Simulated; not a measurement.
Working through a ladder of methods at one geometry of C3H5BrS, SMILES CC(S)=CBr

Computed with an electronic-structure code, Python API.

Notebook, run cell by cell (the value of a cell's last expression is shown):

In [1]:
```python
from pathlib import Path

import dft as az
import numpy as np

mol = (
    az.Crystal.molecule()
    .atom('C', [-0.9153, -0.5664, 0.2939])
    .atom('C', [0.3727, 0.1005, 0.0065])
    .atom('S', [1.6519, -0.3316, 1.0739])
    .atom('C', [0.7206, 0.9712, -0.9938])
    .atom('Br', [-0.5276, 1.5905, -2.2944])
    .atom('H', [-1.3131, -0.2339, 1.2832])
    .atom('H', [-0.8672, -1.6114, 0.23])
    .atom('H', [-1.7012, -0.1957, -0.4295])
    .atom('H', [1.0203, -1.1508, 1.9408])
    .atom('H', [1.6421, 1.3764, -1.1077])
)
```

In [2]:
```python
base = mol.calculation().basis(gaussian='def2-SVP')
```

In [3]:
```python
print('functional    E (Ha)        dipole (D)   HOMO (eV)  LUMO (eV)')
for name in ['lda', 'pbe0', 'cam_b3lyp', 'blyp', 'b3lyp']:
    summary = base.functional(name).forces().orbitals().run(runs_dir='runs').report
    lines = Path(summary['orbitals_path']).read_text().splitlines()
    field_of = lambda key: [line.split('=')[1].strip() for line in lines if line.startswith(key)]
    orbitals = [(27.211386 * float(e), s, float(n)) for e, s, n in zip(field_of('Ene='), field_of('Spin='), field_of('Occup='))]
    homo = max(e for e, _, n in orbitals if n > 0.5)
    lumo = min(e for e, _, n in orbitals if n < 0.5)
    dipole = 4.803205 * np.linalg.norm(summary['charge_distribution']['dipole_moment_e_ang'])
    print(f'{name:10s} {summary["free_energy_ev"] / 27.211386246:14.6f} {dipole:9.3f} {homo:11.3f} {lumo:10.3f}')
```
```text
functional    E (Ha)        dipole (D)   HOMO (eV)  LUMO (eV)
lda          -3083.083118     2.146      -5.121     -1.257
pbe0         -3088.538122     2.181      -6.157     -0.230
cam_b3lyp    -3089.174005     2.130      -7.333      0.997
blyp         -3089.068451     1.969      -4.789     -0.886
b3lyp        -3089.159591     2.077      -5.870     -0.355
```

Caveats:
- Total energies depend on the basis set; only differences at equal settings carry meaning.
- The geometry is a force-field or estimated start, not a minimum of this method, and the basis set is short of its limit. A lower total doesn't mark the better method: functionals have no common bound, and MP2 and coupled cluster aren't variational.
- b3lyp holds the VWN-RPA fit, as in Gaussian; the form of ORCA and Turbomole is b3lyp5.
- Levels such as HOMO and LUMO are orbital energies: with these approximate functionals they aren't the ionisation energy and electron affinity, and their gap isn't the fundamental gap.
- The whole script took 24 s on 1 thread of Arm Neoverse V2, on a shared host, peak memory 0.39 GiB.
